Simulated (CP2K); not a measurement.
# AM1 run of BNH4F2 (SMILES [NH3+][BH-](F)F)

What is the vertical electron affinity of BNH4F2 at AM1? The job is set up through an ASE script.

Program for the calculation: CP2K 2026.2.

2 further runs of the same task are left out: 2 set aside as unsound or not needed.

**1. Starting point**

BNH4F2 has 8 atoms, charge 0, and is taken as a singlet. SMILES: `[NH3+][BH-](F)F`. The shape is that of a GFN2-xTB optimisation.

Bond lengths: N1–B2 1.706 Å, B2–F3 1.366 Å, B2–F4 1.367 Å, N1–H5 1.014 Å, N1–H6 1.014 Å, N1–H7 1.017 Å, B2–H8 1.185 Å. Some angles: N1–B2–F3 101.9°, N1–B2–F4 102.0°, F3–B2–F4 111.8°, N1–B2–H8 108.5°, F3–B2–H8 115.4°, F4–B2–H8 115.4°, B2–N1–H5 110.2°, B2–N1–H6 109.9°, B2–N1–H7 104.5°, H5–N1–H6 111.5°.

**2. Energy and forces at AM1**

Input file run.py:

```python
import numpy as np
from ase import Atoms
from ase.calculators.cp2k import CP2K

atoms = Atoms(['N', 'B', 'F', 'F', 'H', 'H', 'H', 'H'],
              positions=[(0.136410, 0.842100, -0.014230),
                         (-0.230010, -0.824130, 0.012230),
                         (0.390780, -1.231470, 1.159380),
                         (0.418370, -1.274940, -1.103250),
                         (-0.231220, 1.268910, -0.857620),
                         (-0.228520, 1.289920, 0.819410),
                         (1.152560, 0.879530, -0.015980),
                         (-1.408360, -0.949930, 0.000040)])
atoms.set_cell([12.6, 12.6, 12.3])
atoms.center()
template = """
&FORCE_EVAL
   METHOD QUICKSTEP
   &DFT
      CHARGE 0
      MULTIPLICITY 1
      &QS
         METHOD AM1
         EPS_DEFAULT 1.0E-10
         &SE
            &COULOMB
               CUTOFF [angstrom] 50
               RC_RANGE [angstrom] 0
            &END COULOMB
            &EXCHANGE
               CUTOFF [angstrom] 50
               RC_RANGE [angstrom] 0
            &END EXCHANGE
         &END SE
      &END QS
      &POISSON
         PERIODIC NONE
         POISSON_SOLVER ANALYTIC
      &END POISSON
      # self-consistent field
      &SCF
         SCF_GUESS ATOMIC
         EPS_SCF 1.0E-07
         MAX_SCF 150
         ADDED_MOS 8
         &DIAGONALIZATION
            ALGORITHM STANDARD
         &END DIAGONALIZATION
         &MIXING
            METHOD DIRECT_P_MIXING
            ALPHA 0.4
         &END MIXING
      &END SCF
      # extra output
      &PRINT
         &MOMENTS
            PERIODIC F
            REFERENCE COM
            MAX_MOMENT 1
         &END MOMENTS
         &MO ON
            ENERGIES T
            OCCUPATION_NUMBERS T
            NDIGITS 6
            &EACH
               QS_SCF 0
            &END EACH
            ADD_LAST NUMERIC
         &END MO
         &HIRSHFELD OFF
         &END HIRSHFELD
      &END PRINT
   &END DFT
   # structure
   &SUBSYS
   &END SUBSYS
&END FORCE_EVAL
"""
calculator = CP2K(command="cp2k.psmp -s", label="run", inp=template, basis_set=None, basis_set_file=None, potential_file=None, pseudo_potential=None, xc=None, cutoff=None, max_scf=None, charge=None, uks=False,
            force_eval_method=None, print_level="LOW", poisson_solver=None, stress_tensor=False)
atoms.calc = calculator
e = atoms.get_potential_energy()
f = atoms.get_forces()
print(f"energy = {e:.6f} eV")
print("forces (eV/angstrom):")
for s, v in zip(atoms.get_chemical_symbols(), f):
    print(f"{s:2s} {v[0]:10.5f} {v[1]:10.5f} {v[2]:10.5f}")
```

On the command line:

```
$ OMP_NUM_THREADS=1 python run.py
```

The log of the run:

```text
energy = -1306.362058 eV
forces (eV/angstrom):
N    -0.11028    1.04513   -0.01844
B     2.72539   -0.85176    0.03305
F    -0.71177   -0.01751   -1.72386
F    -0.76100    0.05777    1.71956
H     0.10278   -0.27896    0.42968
H     0.09976   -0.27827   -0.42149
H    -0.41667    0.09919   -0.00359
H    -0.92821    0.22440   -0.01491
```

run.out (excerpt; [...] marks lines left out):

```text
CP2K| version string:                                       CP2K version 2026.2
[...]
 GLOBAL| Method name                                                        CP2K
[...]
 GLOBAL| Run type                                                   ENERGY_FORCE
[...]
 *** WARNING in qs_kind_types.F:2264 :: Information provided in the input ***
 *** file regarding BASIS for KIND <N> will be ignored!                   ***
 *** WARNING in qs_kind_types.F:2264 :: Information provided in the input ***
 *** file regarding BASIS for KIND <B> will be ignored!                   ***
 *** WARNING in qs_kind_types.F:2264 :: Information provided in the input ***
 *** file regarding BASIS for KIND <F> will be ignored!                   ***
 *** WARNING in qs_kind_types.F:2264 :: Information provided in the input ***
 *** file regarding BASIS for KIND <H> will be ignored!                   ***
[...]
 *** WARNING in qs_environment.F:2210 :: More added MOs requested than     ***
 *** available. The full set of unoccupied MOs will be used. Use           ***
 *** 'ADDED_MOS -1' to always use all available MOs and to get rid of this ***
[...]
                             - Atoms:                                          8
[...]
                             - Spherical basis functions:                     20
[...]
 Number of electrons:                                                         26
[...]
     1 P_Mix/Diag. 0.40E+00    0.0     0.85658173       -42.3668822003 -4.24E+01
[...]
    17 DIIS/Diag.  0.79E-07    0.0     0.00000009       -48.0079243508 -1.51E-12
  *** SCF run converged in    17 steps ***
  Core-core repulsion energy [eV]:                           1745.31241123839322
  Core Hamiltonian energy [eV]:                             -2174.16180893972341
  Two-electron integral energy [eV]:                        -1755.02531993131424
  Electronic energy [eV]:                                   -3051.67446890538031
  Total energy [eV]:                                        -1306.36205766698708
  Atomic reference energy [eV]:                              1297.75225511852386
  Heat of formation [kcal/mol]:                              -198.54677922286754
[...]
 SE_DIPOLE| Moment [Debye]          0.11414342      -5.66938750       0.10351463
 SE_DIPOLE| Derivative [a.u.]       0.00000000       0.00000000       0.00000000
 ENERGY| Total FORCE_EVAL ( QS ) energy [hartree]            -48.007924350831374
[...]
```

It took 1.3 s on 1 thread of Intel Xeon 6975P-C (Granite Rapids), shared host; peak memory 0.18 GiB.

**3. The doublet anion**

Input file job.py:

```python
import numpy as np
from ase import Atoms
from ase.calculators.cp2k import CP2K

atoms = Atoms(['N', 'B', 'F', 'F', 'H', 'H', 'H', 'H'],
              positions=[(0.136410, 0.842100, -0.014230),
                         (-0.230010, -0.824130, 0.012230),
                         (0.390780, -1.231470, 1.159380),
                         (0.418370, -1.274940, -1.103250),
                         (-0.231220, 1.268910, -0.857620),
                         (-0.228520, 1.289920, 0.819410),
                         (1.152560, 0.879530, -0.015980),
                         (-1.408360, -0.949930, 0.000040)])
atoms.set_cell([12.6, 12.6, 12.3])
atoms.center()
cp2k_input = """
&FORCE_EVAL
 METHOD Quickstep
 &DFT
  CHARGE -1
  MULTIPLICITY 2
  UNRESTRICTED_KOHN_SHAM T
  &QS
   METHOD AM1
   EPS_DEFAULT 1.0E-10
   &SE
    &COULOMB
     CUTOFF [angstrom] 50
     RC_RANGE [angstrom] 0
    &END COULOMB
    &EXCHANGE
     CUTOFF [angstrom] 50
     RC_RANGE [angstrom] 0
    &END EXCHANGE
   &END SE
  &END QS
  # isolated system
  &POISSON
   PERIODIC NONE
   POISSON_SOLVER ANALYTIC
  &END POISSON
  # self-consistent field
  &SCF
   SCF_GUESS ATOMIC
   EPS_SCF 1.0E-07
   MAX_SCF 150
   ADDED_MOS 2
   &DIAGONALIZATION
    ALGORITHM STANDARD
   &END DIAGONALIZATION
   &MIXING
    METHOD DIRECT_P_MIXING
    ALPHA 0.4
   &END MIXING
  &END SCF
  # extra output
  &PRINT
   &MOMENTS
    PERIODIC F
    REFERENCE COM
    MAX_MOMENT 1
   &END MOMENTS
   &MO ON
    ENERGIES T
    OCCUPATION_NUMBERS T
    NDIGITS 6
    &EACH
     QS_SCF 0
    &END EACH
    ADD_LAST NUMERIC
   &END MO
   &HIRSHFELD OFF
   &END HIRSHFELD
  &END PRINT
 &END DFT
 # atoms, cell and kinds
 &SUBSYS
 &END SUBSYS
&END FORCE_EVAL
"""
calculator = CP2K(command="cp2k.psmp -s", label="gas", inp=cp2k_input, basis_set=None, basis_set_file=None, potential_file=None, pseudo_potential=None, xc=None, cutoff=None, max_scf=None, charge=None, uks=False,
            force_eval_method=None, print_level="LOW", poisson_solver=None, stress_tensor=False)
atoms.calc = calculator
print("E / eV:", round(atoms.get_potential_energy(), 6))
forces = atoms.get_forces()
print(np.array2string(forces, precision=5, suppress_small=True))
print("largest force / (eV/A): %.4f" % np.linalg.norm(forces, axis=1).max())
```

On the command line:

```
$ OMP_NUM_THREADS=1 python job.py
```

The log of the run:

```text
E / eV: -1304.874681
[[-0.47021 -1.04138  0.0214 ]
 [ 3.02104  2.7961  -0.03054]
 [-0.51253 -1.04996 -0.93836]
 [-0.54434 -1.00216  0.97776]
 [-0.84221  0.39381 -1.65056]
 [-0.82791  0.43802  1.62511]
 [ 1.3546  -0.13007  0.00109]
 [-1.17844 -0.40437 -0.0059 ]]
largest force / (eV/A): 4.1165
```

gas.out (excerpt; [...] marks lines left out):

```text
CP2K| version string:                                       CP2K version 2026.2
[...]
 GLOBAL| Method name                                                        CP2K
[...]
 GLOBAL| Run type                                                   ENERGY_FORCE
[...]
 *** WARNING in qs_kind_types.F:2264 :: Information provided in the input ***
 *** file regarding BASIS for KIND <N> will be ignored!                   ***
 *** WARNING in qs_kind_types.F:2264 :: Information provided in the input ***
 *** file regarding BASIS for KIND <B> will be ignored!                   ***
 *** WARNING in qs_kind_types.F:2264 :: Information provided in the input ***
 *** file regarding BASIS for KIND <F> will be ignored!                   ***
 *** WARNING in qs_kind_types.F:2264 :: Information provided in the input ***
 *** file regarding BASIS for KIND <H> will be ignored!                   ***
[...]
                             - Atoms:                                          8
[...]
                             - Spherical basis functions:                     20
[...]
 Number of electrons:                                                         14
[...]
     1 P_Mix/Diag. 0.40E+00    0.0     0.43702298       -42.7121733729 -4.27E+01
[...]
    31 DIIS/Diag.  0.78E-07    0.0     0.00000009       -47.9532642734 -9.24E-14
  *** SCF run converged in    31 steps ***
  Core-core repulsion energy [eV]:                           1745.31241123839322
  Core Hamiltonian energy [eV]:                             -2188.23503097405455
  Two-electron integral energy [eV]:                        -1723.90412316631500
  Electronic energy [eV]:                                   -3050.18709255721205
  Total energy [eV]:                                        -1304.87468131881906
  Atomic reference energy [eV]:                              1297.75225511852386
  Heat of formation [kcal/mol]:                              -164.24706308434193
[...]
 SE_DIPOLE| Moment [Debye]         -0.55034363       0.86941337      -0.02800898
 SE_DIPOLE| Derivative [a.u.]       0.00000000       0.00000000       0.00000000
 ENERGY| Total FORCE_EVAL ( QS ) energy [hartree]            -47.953264273416352
[...]
```

Run time: 1.3 s. Hardware: 1 thread of Intel Xeon 6975P-C (Granite Rapids), shared host; peak memory 0.18 GiB.

**4. Summary of results**

At AM1:

| quantity | value |
| --- | --- |
| singlet BNH4F2: total energy | -48.00792 Eh |
| singlet BNH4F2: dipole moment | 5.67 D |
| singlet BNH4F2: HOMO energy | -10.72 eV |
| singlet BNH4F2: LUMO energy | 1.91 eV |
| singlet BNH4F2: HOMO–LUMO gap | 12.62 eV |
| singlet BNH4F2: heat of formation | -198.5 kcal/mol |
| doublet anion: total energy | -47.95326 Eh |
| doublet anion: HOMO energy (highest over α and β) | 1.04 eV |
| doublet anion: LUMO energy (lowest over α and β) | 9.17 eV |
| doublet anion: heat of formation | -164.2 kcal/mol |
| vertical electron affinity (to the doublet anion) | -1.487 eV |

The anion lies 1.49 eV (144 kJ/mol) above the neutral: the electron isn't bound at this level. The HOMO (doublet anion) lies at positive energy, 1.04 eV: the electron is unbound at this level or held by a compact basis; values depend on the basis.
